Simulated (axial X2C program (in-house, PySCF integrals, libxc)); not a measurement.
# All-electron X2C curves of CrNa

What are the state, bond length, wavenumber and bond energy of CrNa, and what does spin–orbit coupling change?

Program: an in-house X2C program for linear molecules on PySCF integrals. Level of theory: all-electron X2C, Cr dyall-cv3z, Na dyall-cv3z. These are calculated values, not measurements.

## (1) Input

The input, task.json:

```json
{"zs": [24, 11], "q": 0, "bas": ["dyall-cv3z", "dyall-cv3z"], "levels": ["PBE0", "HF", "BLYP"], "cc": true, "r0": 2.77, "thr": -2.0, "nmax": 90, "npts": 10, "nst": 2, "ntry": 6}
```

Keys: zs atomic numbers; q charge; bas basis sets; levels methods (HF also brings MP2); cc coupled cluster on or off; r0 starting distance in Å; thr threshold in hartree for freezing inner shells (an s shell follows its p shell); nmax most natural virtual spinors; npts points asked for on the curve; nst determinants followed; ntry starts of the search.

On the command line:

```
$ python so2c.py task.json out
```

Spin-free means the one-electron spin-free X2C Hamiltonian; two-component (2c) means X2C with spin–orbit coupling and atomic mean-field two-electron Coulomb and Gaunt terms. Basis: Cr dyall-cv3z contracted to [9s10p6d3f2g], Na dyall-cv3z contracted to [9s8p5d2f]; Gaussian nuclei, density fitting. Masses: Cr 51.941 u, Na 22.990 u.

Notation: σ, π±, δ± give the projection m of an orbital's angular momentum (0, ±1, ±2), α and β its spin, Λ and M_S the sums; ω is the projection of a spinor's total angular momentum and Ω the sum. Logs are in hartree.

The results follow Hamiltonian by Hamiltonian and level by level.

## (2) Search for the lowest determinant

PBE0 moves the distance from 2.770 Å to 2.956 Å and compares determinants there.

Spin-free determinants:

| ΔE (eV) | state | open shells |
| --- | --- | --- |
| 0.00 | M_S = 5/2, Λ = 0 | beyond closed shells: σα, π+α, π-α, δ+α, δ-α |
| 0.73 | M_S = 7/2, Λ = 0 | beyond closed shells: 3 × σα, π+α, π-α, δ+α, δ-α |
| 1.73 | M_S = 7/2, Λ = 1 | beyond closed shells: 2 × σα, 2 × π+α, π-α, δ+α, δ-α |
| 1.80 | M_S = 3/2, Λ = 0 | beyond closed shells: σβ, π+α, π-α, δ+α, δ-α |
| 2.03 | M_S = 5/2, Λ = 1 | beyond closed shells: 2 × σα, π+α, δ+α, δ-α |
| 2.14 | M_S = 3/2, Λ = 1 | beyond closed shells: π+α, δ+α, δ-α |
| 2.19 | M_S = 5/2, Λ = 2 | beyond closed shells: 2 × σα, π+α, π-α, δ+α |

Two-component determinants:

```
ΔE (eV)    state                                        open shells
   0.00  Ω = 5/2                      excess of +ω over −ω: ω = 5/2
   0.73  Ω = 7/2         excess of +ω over −ω: 2 × ω = 1/2, ω = 5/2
   1.74  Ω = 9/2    excess of +ω over −ω: ω = 1/2, ω = 3/2, ω = 5/2
   1.80  Ω = 3/2        excess of +ω over −ω: 2 × ω = -1/2, ω = 5/2
   2.03  Ω = 3/2   excess of +ω over −ω: ω = 1/2, ω = -3/2, ω = 5/2
   2.13  Ω = 1/2  excess of +ω over −ω: ω = -1/2, ω = -3/2, ω = 5/2
   2.17  Ω = 1/2                      excess of +ω over −ω: ω = 1/2
```

## (3) PBE0, spin-free

State followed: M_S = 5/2, Λ = 0 (beyond closed shells: σα, π+α, π-α, δ+α, δ-α). The scan is laid around 2.956 Å, a first estimate of the minimum, and this SCF restarts from the orbitals of the search.

The SCF at the reference distance of 2.956 Å:

```text
spin-free X2C-1e  PBE0
basis functions 180  fitting functions 933  grid points 5086
iter        total energy     max residual
   1      -1213.015989169     6.51e-05
   2      -1213.015989222     4.30e-05
   3      -1213.015989241     8.65e-06
   4      -1213.015989242     4.41e-06
converged
one-electron -1770.41226851  Coulomb 573.52958115  exact exchange -15.52363052  xc functional -47.87042362  nuclear repulsion 47.26075226
```

Along the bond, energies from the lowest point:

```
R (Å)  E (eV)  μ (D)  HOMO (eV)  LUMO (eV)  iterations
2.572  0.1442   1.96      -3.92      -1.40          17
2.690  0.0607   2.04      -3.90      -1.42          12
2.779  0.0241   2.10      -3.89      -1.45          11
2.867  0.0049   2.14      -3.87      -1.47          10
2.956  0.0000   2.18      -3.86      -1.49           4
3.059  0.0078   2.21      -3.85      -1.52          10
3.163  0.0270   2.23      -3.84      -1.54          10
3.296  0.0629   2.23      -3.82      -1.57          10
3.458  0.1172   2.19      -3.81      -1.59          10
3.695  0.2035   2.08      -3.79      -1.61          10
```

Dipoles are positive if Na is the positive end.

Outer orbitals at the reference distance:

```
symmetry  occupied  ε (eV)              atomic character
     π-β       yes  -31.83                     100% Na p
     π+β       yes  -31.83                     100% Na p
      σβ       yes  -31.82                     100% Na p
     π+α       yes  -31.80                     100% Na p
     π-α       yes  -31.80                     100% Na p
      σα       yes  -31.79                     100% Na p
      σα       yes   -4.93  66% Cr d, 18% Cr s, 10% Na s
     π-α       yes   -4.82                      99% Cr d
     π+α       yes   -4.82                      99% Cr d
     δ-α       yes   -4.80                     100% Cr d
     δ+α       yes   -4.80                     100% Cr d
      σα       yes   -4.67  46% Cr s, 32% Cr d, 12% Na s
      σβ       yes   -3.86   59% Na s, 30% Cr s, 8% Cr p
      σα        no   -1.49  40% Cr p, 40% Na s, 13% Na p
      σβ        no   -1.28  53% Na p, 23% Cr s, 12% Na s
     π+α        no   -0.64            63% Cr p, 35% Na p
     π-α        no   -0.64            63% Cr p, 35% Na p
```

PBE0 fields in the half plane through the axis: z from -2.4 to 5.1 Å across, distance from the axis 0.15 to 2.25 Å upwards; Cr lies at z = 0 and Na at z = 2.956 Å; the ELF is damped to zero where the density is low.

log10 density (e/bohr³). Ten even steps from '0' (-4.09 ) to '9' (1.40 ):
```
00011122222222221111111000
00112222222222222222111100
01122233333332222222211110
11222333433333333222221111
11223344444433333333322111
12233455655443334554432211
12234567776544345676532211
12234568986544446887543211
```

ELF. Ten even steps from '0' (0.00 ) to '9' (0.90 ):
```
00011223344567899987642100
00112333344578999988775310
00123333334578997433456531
01222222223468851000024652
01222222222357610000001463
11222235642236300454100255
11221268885235105998500145
11211375857324018929710146
```

Re = 2.948 Å, ωe = 156.2 cm⁻¹, ωexe = 0.894 cm⁻¹, Be = 0.1217 cm⁻¹, De = 0.610 eV, μ = 2.18 D.

## (4) HF, spin-free

The SCF at the reference distance of 2.956 Å:

```text
spin-free X2C-1e  HF
basis functions 180  fitting functions 933  grid points 5086
iter        total energy     max residual
   1      -1211.716457165     1.93e-01
   2      -1211.737812106     8.72e-03
   3      -1211.740462397     1.76e-02
   4      -1211.741204886     8.15e-03
   5      -1211.741535206     1.62e-03
   6      -1211.741699089     3.29e-03
   7      -1211.741719804     1.23e-03
   8      -1211.741723665     9.53e-05
   9      -1211.741724012     1.33e-04
  10      -1211.741724143     4.40e-05
  11      -1211.741724163     1.00e-05
  12      -1211.741724167     8.31e-06
  13      -1211.741724167     2.20e-06
converged
one-electron -1770.59866215  Coulomb 573.83736198  exact exchange -62.24117626  xc functional 0.00000000  nuclear repulsion 47.26075226
```

No constants are quoted: too few points lie around the minimum for a second fit to confirm the first.

## (5) BLYP, spin-free

The SCF at the reference distance of 2.956 Å:

```text
spin-free X2C-1e  BLYP
basis functions 180  fitting functions 933  grid points 5086
iter        total energy     max residual
   1      -1213.386790230     8.89e-02
   2      -1213.391369317     1.92e-02
   3      -1213.393915950     1.59e-02
   4      -1213.394753289     3.25e-03
   5      -1213.394938281     3.21e-03
   6      -1213.395054368     1.72e-03
   7      -1213.395080422     7.82e-04
   8      -1213.395085571     2.38e-04
   9      -1213.395086830     1.52e-04
  10      -1213.395087286     7.60e-05
  11      -1213.395087384     2.04e-05
  12      -1213.395087392     9.67e-06
converged
one-electron -1769.93502931  Coulomb 572.99610965  exact exchange 0.00000000  xc functional -63.71692000  nuclear repulsion 47.26075226
```

Re = 2.880 Å, ωe = 172.4 cm⁻¹, ωexe = 0.771 cm⁻¹, Be = 0.1275 cm⁻¹, De = 0.891 eV, μ = 3.00 D.

## (6) MP2 and beyond, spin-free

Correlated methods: 15 electrons correlated (frozen shells, counted by type: Cr 3 s, 2 p; Na 1 s), 285 virtual spinors in MP2, 90 natural virtuals in coupled cluster.

Output of the correlated part at 2.956 Å:

```text
correlated 15  virtual 285  natural virtual 90  E(MP2) -0.383132466  MP2 remainder -0.020240279
iter   CCSD correlation   residual
   1     -0.372353274   1.10e-01
   2     -0.380074410   6.31e-02
   3     -0.381016258   3.16e-02
   4     -0.381046737   1.53e-02
   5     -0.381434522   4.76e-03
   6     -0.381469069   1.52e-03
   7     -0.381460589   6.27e-04
   8     -0.381463325   2.46e-04
   9     -0.381462819   1.07e-04
  10     -0.381463519   5.39e-05
  11     -0.381463408   2.85e-05
  12     -0.381463679   1.44e-05
  13     -0.381463814   7.14e-06
  14     -0.381463861   3.49e-06
  15     -0.381463871   1.62e-06
(T) -0.006814311  T1 0.0490  D1 0.1732  max T2 0.109
```

T1 in the output is the amplitude norm over the root of the electron number; divide by √2 for the Lee–Taylor value.

MP2: No constants are quoted: the reference is strongly spin-contaminated.

CCSD: Re = 2.880 Å, ωe = 167.4 cm⁻¹, ωexe = 1.19 cm⁻¹, Be = 0.1275 cm⁻¹, De = 0.602 eV. T1 at Re = 0.036 (Lee–Taylor, the printed value over √2).

CCSD(T): Re = 2.852 Å, ωe = 173.6 cm⁻¹, ωexe = 1.19 cm⁻¹, Be = 0.13 cm⁻¹, De = 0.626 eV. T1 at Re = 0.036 (Lee–Taylor, the printed value over √2).

## (7) A higher determinant, spin-free

State: M_S = 7/2, Λ = 0 (beyond closed shells: 3 × σα, π+α, π-α, δ+α, δ-α).

Output at the reference distance:

```text
spin-free X2C-1e  PBE0
basis functions 180  fitting functions 933  grid points 5086
iter        total energy     max residual
   1      -1212.989022051     6.37e-05
   2      -1212.989022113     2.13e-05
   3      -1212.989022132     2.47e-05
   4      -1212.989022133     1.92e-05
converged
one-electron -1769.54230625  Coulomb 572.70016968  exact exchange -15.53229091  xc functional -47.87534691  nuclear repulsion 47.26075226
```

```
R (Å)  E above the lowest PBE0 point (eV)
2.572                               1.060
2.690                               0.924
2.779                               0.846
2.867                               0.783
2.956                               0.734
3.059                               0.689
3.163                               0.655
3.296                               0.624
3.458                               0.600
```

No constants are quoted: the lowest point is the long end of the scan.

## (8) The spin-free curves together

Energy (eV) of the followed determinant, spin-free, from each level's lowest point:

```
R (Å)   PBE0     HF  MP2 (spin-contaminated)   CCSD  CCSD(T)   BLYP
2.572  0.144  0.371                    0.149    n/a      n/a  0.110
2.690  0.061  0.245                    0.066  0.036    0.027  0.037
2.779  0.024  0.175                    0.029  0.009    0.005  0.010
2.867  0.005  0.121                    0.008  0.000    0.000  0.000
2.956  0.000  0.081                    0.000  0.004    0.008  0.005
3.059  0.008  0.047                    0.002  0.022    0.031  0.024
3.163  0.027  0.025                    0.014  0.050    0.063  0.055
3.296  0.063  0.008                    0.038  0.094    0.112  0.106
3.458  0.117  0.000                    0.075    n/a      n/a  0.179
3.695  0.204  0.002                    0.132    n/a      n/a  0.293
```

[end of part 1 of 2]

Run times: 13 timed runs behind this (inputs of 2 atoms) took 2.2 to 56 s of wall time each (median 5.1 s), on one thread of Arm Neoverse V1. The hosts were shared with other jobs, which can slow a run.
